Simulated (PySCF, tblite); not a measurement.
**C₆H₈BClF₂: geometry, infrared bands and NMR shifts**

Aim: predict the infrared bands and NMR shifts of C₆H₈BClF₂ (`C[C@@H]1[C@@H](Cl)[C@]12C[C@@H]2B(F)F`).

Programs: tblite 0.8.0 and PySCF 2.14.0, with density-fitted response routines of our own. Each step states its level of theory. These are calculated values for one molecule in the gas phase, unless marked as measured. Atoms count from 0, in the outputs and in this text.

## (1) The molecule as given

18 atoms, charge 0, multiplicity 1; geometry from: force field or distance geometry start.

Bonds of the start (Å): C0–C1 1.54, C1–C2 1.49, C2–Cl3 1.82, C2–C4 1.58, C4–C5 1.55, C5–C6 1.48, C6–B7 1.59, B7–F8 1.45, B7–F9 1.45, C4–C1 1.56, C6–C4 1.56, C0–H10 1.12, C0–H11 1.11, C0–H12 1.09, C1–H13 1.11, C2–H14 1.10, C5–H15 1.10, C5–H16 1.11, C6–H17 1.11.

## (2) Relaxing the molecule with GFN2-xTB

The job: settings as JSON, then the geometry in Å.

```
{"job": {"kind": "relax", "xc": "GFN2-xTB", "basis": "xTB"}, "charge": 0, "multiplicity": 1}
C      1.680000    -1.652100    -0.164200
C      0.890800    -0.411400    -0.631600
C      1.398300     0.867800    -0.068500
Cl     1.379300     2.129200    -1.374200
C      0.074900     0.245800     0.523000
C     -0.832700     1.489600     0.739400
C     -1.296600     0.437200    -0.188000
B     -2.440500    -0.493100     0.411100
F     -2.235000    -1.927500     0.505900
F     -3.739900     0.064600     0.739000
H      1.046700    -2.554000    -0.336900
H      1.932500    -1.607100     0.917600
H      2.598300    -1.738100    -0.749200
H      0.541500    -0.397200    -1.680100
H      2.283700     0.798900     0.579600
H     -0.630600     2.458300     0.249100
H     -1.299400     1.505000     1.751500
H     -1.360000     0.790500    -1.235200
```

The run is started by

```bash
OMP_NUM_THREADS=1 python probes_run.py task.json out
```

One launch serves the whole session: the jobs run in the order shown.

What it wrote:

```text
step      E/eV     max force
  0    -873.03893    3.762
  1    -873.69967    2.584
  2    -874.01402    3.931
  3    -874.19268    0.898
  4    -874.28258    0.664
  5    -874.42500    1.420
  6    -874.53043    1.514
  7    -874.69489    0.960
  8    -874.79590    0.851
  9    -874.96013    1.046
 10    -875.05446    1.189
 11    -875.20316    1.022
 12    -875.33538    0.879
 13    -875.47626    0.947
 14    -875.59852    0.848
 15    -875.72830    1.120
 16    -875.81868    0.966
 17    -875.92125    0.895
 18    -876.01738    0.683
 19    -876.15790    0.711
 20    -876.20381    0.676
 21    -876.29187    0.520
 22    -876.35447    0.605
 23    -876.41715    0.579
 24    -876.46104    0.473
 25    -876.49565    0.680
 26    -876.55322    0.729
 27    -876.63816    0.599
 28    -876.70062    0.594
 29    -876.72771    0.507
 30    -876.76101    0.461
 31    -876.79700    0.558
 32    -876.83868    0.626
 33    -876.87556    0.652
 34    -876.90289    0.553
 35    -876.92994    0.421
 36    -876.95594    0.457
 37    -876.97643    0.349
 38    -876.98627    0.243
 39    -876.99426    0.216
 40    -877.00239    0.213
 41    -877.00976    0.238
 42    -877.01547    0.234
 43    -877.01972    0.155
 44    -877.02290    0.132
 45    -877.02557    0.128
 46    -877.02828    0.142
 47    -877.03179    0.158
 48    -877.03623    0.219
 49    -877.04094    0.245
 50    -877.04493    0.155
 51    -877.04789    0.137
 52    -877.05002    0.107
 53    -877.05181    0.096
 54    -877.05342    0.102
 55    -877.05516    0.103
 56    -877.05702    0.125
 57    -877.05905    0.122
 58    -877.06141    0.121
 59    -877.06453    0.138
 60    -877.06808    0.127
 61    -877.07106    0.165
 62    -877.07243    0.097
 63    -877.07385    0.079
 64    -877.07496    0.071
 65    -877.07694    0.088
 66    -877.07892    0.095
 67    -877.08088    0.089
 68    -877.08226    0.083
 69    -877.08358    0.083
 70    -877.08464    0.066
 71    -877.08533    0.045
 72    -877.08571    0.046
 73    -877.08603    0.046
 74    -877.08637    0.043
 75    -877.08672    0.044
 76    -877.08701    0.038
 77    -877.08728    0.048
 78    -877.08756    0.046
 79    -877.08790    0.048
 80    -877.08816    0.035
 81    -877.08830    0.025
 82    -877.08837    0.021
 83    -877.08843    0.019
 84    -877.08849    0.021
 85    -877.08855    0.019
 86    -877.08860    0.016
 87    -877.08863    0.013
 88    -877.08866    0.017
 89    -877.08869    0.019
 90    -877.08873    0.017
 91    -877.08877    0.017
 92    -877.08883    0.021
 93    -877.08891    0.020
 94    -877.08900    0.022
 95    -877.08909    0.019
 96    -877.08917    0.020
 97    -877.08923    0.018
 98    -877.08927    0.013
 99    -877.08930    0.012
100    -877.08933    0.010
```

Hardware: 1 thread of Arm Neoverse V2, shared host.

The steps of the relaxation: (not every step is listed)

| step | energy from step 0 (eV) | largest force (eV/Å) |
| --- | --- | --- |
| 0 | 0.0000 | 3.7622 |
| 1 | -0.6607 | 2.5841 |
| 2 | -0.9751 | 3.9314 |
| 3 | -1.1537 | 0.8977 |
| 4 | -1.2437 | 0.6642 |
| 5 | -1.3861 | 1.4204 |
| 6 | -1.4915 | 1.5139 |
| 7 | -1.6560 | 0.9598 |
| 8 | -1.7570 | 0.8507 |
| 16 | -2.7797 | 0.9661 |
| 24 | -3.4221 | 0.4730 |
| 32 | -3.7997 | 0.6260 |
| 40 | -3.9635 | 0.2133 |
| 48 | -3.9973 | 0.2187 |
| 56 | -4.0181 | 0.1245 |
| 64 | -4.0360 | 0.0709 |
| 72 | -4.0468 | 0.0463 |
| 80 | -4.0492 | 0.0354 |
| 88 | -4.0497 | 0.0175 |
| 95 | -4.0502 | 0.0193 |
| 96 | -4.0502 | 0.0197 |
| 97 | -4.0503 | 0.0175 |
| 98 | -4.0503 | 0.0127 |
| 99 | -4.0504 | 0.0124 |
| 100 | -4.0504 | 0.0097 |

Close pairs (by a distance rule), those that changed most:

| bond | before (Å) | after (Å) | change (Å) |
| --- | --- | --- | --- |
| B7–F9 | 1.452 | 1.319 | -0.133 |
| B7–F8 | 1.452 | 1.321 | -0.131 |
| C2–C4 | 1.577 | 1.476 | -0.101 |
| C4–C5 | 1.555 | 1.466 | -0.089 |
| C1–C4 | 1.559 | 1.483 | -0.076 |
| C5–C6 | 1.477 | 1.534 | +0.057 |
| C2–Cl3 | 1.816 | 1.760 | -0.056 |
| C4–C6 | 1.557 | 1.501 | -0.055 |

The final coordinates are the input of the step that follows.

## (3) Infrared spectrum with GFN2-xTB

The job: settings as JSON, then the geometry in Å.

```
{"job": {"kind": "ir", "xc": "GFN2-xTB", "basis": "xTB"}, "charge": 0, "multiplicity": 1}
C      1.743144    -1.438846     0.285778
C      0.864740    -0.586516    -0.596310
C      1.208817     0.873068    -0.813943
Cl     0.953914     1.583411    -2.403583
C      0.033337     0.490837    -0.006564
C     -0.561821     0.851188     1.284138
C     -1.417593     0.876662     0.010724
B     -2.509953    -0.199091    -0.214674
F     -2.391393    -1.442322     0.215776
F     -3.639375     0.043731    -0.850547
H      1.173378    -2.282828     0.667957
H      2.111974    -0.859332     1.128303
H      2.592028    -1.821451    -0.276799
H      0.449321    -1.108825    -1.450402
H      2.080602     1.296492    -0.333372
H     -0.317301     1.803580     1.730066
H     -0.755168     0.060923     1.994842
H     -1.627411     1.865637    -0.383045
```

What it wrote:

```text
mode    cm-1     km/mol
  1      43.1      0.14
  2      59.7      1.32
  3      72.9      0.96
  4     141.7      1.53
  5     160.5      0.13
  6     179.1      0.34
  7     205.0      0.51
  8     236.9      0.43
  9     319.8      3.38
 10     350.9      6.05
 11     378.8      6.01
 12     491.1     12.59
 13     515.5      5.21
 14     559.1     65.47
 15     658.2     12.21
 16     722.5      1.56
 17     757.8      1.63
 18     873.7     11.43
 19     930.4      7.38
 20     945.0      4.38
 21     958.1      3.17
 22     995.9     10.83
 23    1014.4      4.17
 24    1055.5     19.09
 25    1059.2     16.56
 26    1070.4      3.54
 27    1100.0      3.56
 28    1118.6     13.25
 29    1146.8     17.64
 30    1160.0      9.16
 31    1201.6     32.54
 32    1215.1    137.14
 33    1273.7    330.46
 34    1305.2    178.99
 35    1340.3    236.74
 36    1406.0      3.83
 37    1428.4      1.23
 38    1485.1      4.09
 39    1489.0      6.34
 40    1612.0      8.51
 41    3030.8     19.28
 42    3035.4      8.93
 43    3037.4     10.39
 44    3040.7     10.71
 45    3041.7      9.37
 46    3051.5     37.32
 47    3080.4     15.49
 48    3093.7     16.87
```

Hardware: 1 thread of Arm Neoverse V2, shared host.

Which atoms move in the most intense modes:

| cm⁻¹ | km/mol | atoms |
| --- | --- | --- |
| 559 | 65.5 | B7 60 % |
| 1202 | 32.5 | H14 46 %, C2 18 % |
| 1215 | 137.1 | B7 29 %, H17 29 %, F9 13 % |
| 1274 | 330.5 | B7 70 %, F8 19 % |
| 1305 | 179.0 | H13 23 %, B7 21 %, C1 16 % |
| 1340 | 236.7 | C6 21 %, C1 21 %, B7 19 % |
| 3031 | 19.3 | H12 71 %, H10 18 % |
| 3052 | 37.3 | H11 44 %, H13 40 % |

## (4) Nuclear shieldings: PBE0/pcSseg-1

Same as in step 3 but for these lines:

```diff
@@ -1,2 +1,2 @@
-{"job": {"kind": "ir", "xc": "GFN2-xTB", "basis": "xTB"}, "charge": 0, "multiplicity": 1}
+{"job": {"kind": "nmr", "xc": "PBE0", "basis": "pcSseg-1"}, "charge": 0, "multiplicity": 1}
 C      1.743144    -1.438846     0.285778
```

Level: GIAO PBE0/pcSseg-1 NMR shielding, non-relativistic, gas phase.

What it wrote:

```text
coarse grid: 16360 points
cycle   1  E = -917.3990244210  dE =  1.565e+00  |g| = 6.645e-01  |ddm| = 3.910e+00
cycle   2  E = -917.3572731120  dE =  4.175e-02  |g| = 8.868e-01  |ddm| = 9.472e-01
cycle   3  E = -917.4799970410  dE = -1.227e-01  |g| = 6.190e-02  |ddm| = 5.221e-01
cycle   4  E = -917.4806922524  dE = -6.952e-04  |g| = 2.888e-02  |ddm| = 8.336e-02
cycle   5  E = -917.4808728967  dE = -1.806e-04  |g| = 6.405e-03  |ddm| = 2.971e-02
cycle   6  E = -917.4808819679  dE = -9.071e-06  |g| = 2.122e-03  |ddm| = 9.481e-03
final grid: 156392 points
cycle   7  E = -917.5471159197  dE = -7.840e-05  |g| = 9.136e-03  |ddm| = 4.039e-02
cycle   8  E = -917.5471042336  dE =  1.169e-05  |g| = 1.128e-02  |ddm| = 2.052e-02
cycle   9  E = -917.5471364557  dE = -3.222e-05  |g| = 1.336e-03  |ddm| = 1.268e-02
cycle  10  E = -917.5471368124  dE = -3.567e-07  |g| = 3.399e-04  |ddm| = 1.680e-03
cycle  11  E = -917.5471368363  dE = -2.389e-08  |g| = 8.334e-05  |ddm| = 3.454e-04
cycle  12  E = -917.5471368377  dE = -1.359e-09  |g| = 2.794e-05  |ddm| = 1.104e-04
cycle  13  E = -917.5471368379  dE = -1.742e-10  |g| = 6.502e-06  |ddm| = 3.249e-05
converged SCF energy = -917.5471368379

GIAO shielding tensors (ppm)
atom      isotropic    diamagn.    paramagn.     s11        s22        s33       span
  0 C      169.843     245.588     -75.745    155.565    163.881    190.083     34.518
  1 C      158.766     249.705     -90.940    124.790    155.788    195.720     70.929
  2 C      140.238     252.423    -112.185    104.297    120.891    195.527     91.230
  3 Cl     828.142    1147.266    -319.124    635.983    756.682   1091.760    455.777
  4 C      153.382     252.857     -99.474     92.568    175.903    191.676     99.108
  5 C      170.558     251.396     -80.838    148.847    169.930    192.896     44.049
  6 C      181.224     256.130     -74.906    146.421    176.519    220.732     74.311
  7 B       71.966     193.380    -121.414     40.041     80.515     95.342     55.300
  8 F      258.766     471.406    -212.641     87.127    303.439    385.731    298.604
  9 F      235.697     465.137    -229.440     49.685    295.558    361.849    312.164
 10 H       30.215      29.580       0.635     24.831     28.161     37.652     12.821
 11 H       31.317      30.264       1.053     26.559     29.615     37.777     11.218
 12 H       29.937      27.982       1.955     24.761     27.303     37.747     12.986
 13 H       30.324      31.978      -1.654     24.546     29.755     36.670     12.124
 14 H       28.871      32.114      -3.243     20.839     29.371     36.403     15.563
 15 H       30.395      30.735      -0.340     24.556     26.652     39.977     15.422
 16 H       30.394      31.757      -1.363     25.397     27.124     38.661     13.264
 17 H       30.900      31.318      -0.418     24.550     28.310     39.840     15.290
```

It took 47 s on 1 thread of Arm Neoverse V2, shared host; peak memory 0.88 GiB.

Shifts follow as δ = σ(reference) − σ, with reference shieldings (ppm) from runs at the same level and on the same kind of geometry: 1H TMS 31.72, 13C TMS 186.9, 19F CFCl3 170.9, 11B BF3·OEt2 100.1, 35Cl HCl 950. The references are single molecules in the gas phase, so shifts against H2O, NH3, PH3, H3PO4 or CFCl3 are not on the usual liquid scales and can be off by tens of ppm. Atoms listed in one row are averaged.

| atoms | environment | σ (ppm) | δ (ppm) | δ scaled to CDCl3 |
| --- | --- | --- | --- | --- |
| C2 | three-membered-ring carbon bearing a halogen | 140.2 | 46.7 | 43.7 |
| C4 | three-membered-ring carbon | 153.4 | 33.5 | 30.8 |
| C1 | three-membered-ring carbon | 158.8 | 28.2 | 25.6 |
| C0 | methyl carbon | 169.8 | 17.1 | 14.8 |
| C5 | three-membered-ring carbon | 170.6 | 16.4 | 14.1 |
| C6 | three-membered-ring carbon | 181.2 | 5.7 | 3.6 |
| H14 | hydrogen on a three-membered-ring carbon bearing a halogen | 28.87 | 2.85 | 2.79 |
| H13 | hydrogen on a three-membered-ring carbon | 30.32 | 1.39 | 1.42 |
| H16 | hydrogen on a three-membered-ring carbon | 30.39 | 1.32 | 1.35 |
| H15 | hydrogen on a three-membered-ring carbon | 30.39 | 1.32 | 1.35 |
| H10, H11, H12 | hydrogen on a methyl carbon | 30.49 | 1.23 | 1.26 |
| H17 | hydrogen on a three-membered-ring carbon | 30.90 | 0.82 | 0.88 |
| Cl3 | chlorine bonded to C | 828 | 122 | – |
| B7 | boron bonded to C, 2 F | 72.0 | 28.1 | – |
| F8, F9 | fluorine bonded to B | 247.2 | -76.3 | – |

The scaled column applies a straight-line fit of computed shieldings to shifts measured in CDCl3, with any fitted terms for Cl, Br or S neighbours, and one for carbons that bear F (root-mean-square error 0.16 ppm for H, 1.9 ppm for C).

Charges from the same density, by scheme (e):

| atoms | Mulliken | IAO | Hirshfeld | ESP fit |
| --- | --- | --- | --- | --- |
| C0 | -0.17 | -0.42 | -0.11 | -0.37 |
| C1 | -0.20 | -0.12 | -0.04 | 0.06 |
| C2 | -0.12 | -0.14 | -0.02 | -0.29 |
| Cl3 | -0.10 | -0.08 | -0.06 | -0.12 |
| C4 | -0.19 | 0.00 | -0.01 | 0.20 |
| C5 | -0.11 | -0.26 | -0.07 | -0.25 |
| C6 | -0.40 | -0.33 | -0.12 | -0.39 |
| B7 | 0.79 | 0.73 | 0.31 | 0.71 |
| F8, F9 | -0.29 | -0.32 | -0.14 | -0.29 |

Mayer bond orders: C0–C1 1.04, C1–C2 0.88, C2–Cl3 1.02, C2–C4 0.89, C4–C5 0.95, C5–C6 0.95, C6–B7 0.96, B7–F8 1.10, B7–F9 1.13, C4–C1 0.88, C6–C4 0.87.

Ring of atoms C1, C2, C4: NICS(0) -38.0, NICS(1) -6.8, NICS(1)zz -16.7 ppm (means of both faces).

The two faces differ (NICS(1)zz -14.2 and -19.2 ppm).

In rings of three or four atoms NICS is ruled by the nearby σ bonds, so it says little on aromaticity.

Ring of atoms C4, C5, C6: NICS(0) -41.6, NICS(1) -7.1, NICS(1)zz -20.8 ppm (means of both faces).

In rings of three or four atoms NICS is ruled by the nearby σ bonds, so it says little on aromaticity.

## (5) Outcome

| quantity | value |
| --- | --- |
| strongest single infrared mode (GFN2-xTB) | 1274 cm⁻¹, 330 km/mol |
| zero-point energy (GFN2-xTB) | 82.1 kcal/mol |
| 13C shifts against TMS (PBE0/pcSseg-1) | 46.7, 33.5, 28.2, 17.1, 16.4, 5.7 ppm |
| 1H shifts against TMS (PBE0/pcSseg-1, means over atoms taken as alike) | 2.85, 1.39, 1.32, 1.32, 1.23, 0.82 ppm |
| 35Cl shifts against HCl (PBE0/pcSseg-1) | 122 ppm |
| 11B shifts against BF3·OEt2 (PBE0/pcSseg-1) | 28.1 ppm |
| 19F shifts against CFCl3 (PBE0/pcSseg-1, means over atoms taken as alike) | -76.3 ppm |

What this shows: Relaxing lowered the energy by 4.050 eV in 100 steps; the close pair that moved most is B7–F9, from 1.452 to 1.319 Å. No mode is imaginary among the 48: a minimum at this level. The strongest single mode, at 1274 cm⁻¹, moves mainly B7. GFN2-xTB is a fitted tight-binding method: band positions and strengths are rough. Its intensities can rank the bands wrongly. C2 (three-membered-ring carbon bearing a halogen) lies farthest downfield among carbon, at 46.7 ppm; pulled downfield by the heteroatom. H14 (hydrogen on a three-membered-ring carbon bearing a halogen) lies farthest downfield among hydrogen, at 2.85 ppm; its carbon carries Cl, which withdraws density. At PBE0/pcSseg-1: The widest tensor belongs to Cl3: span 456 ppm, with a paramagnetic part of -319 ppm.
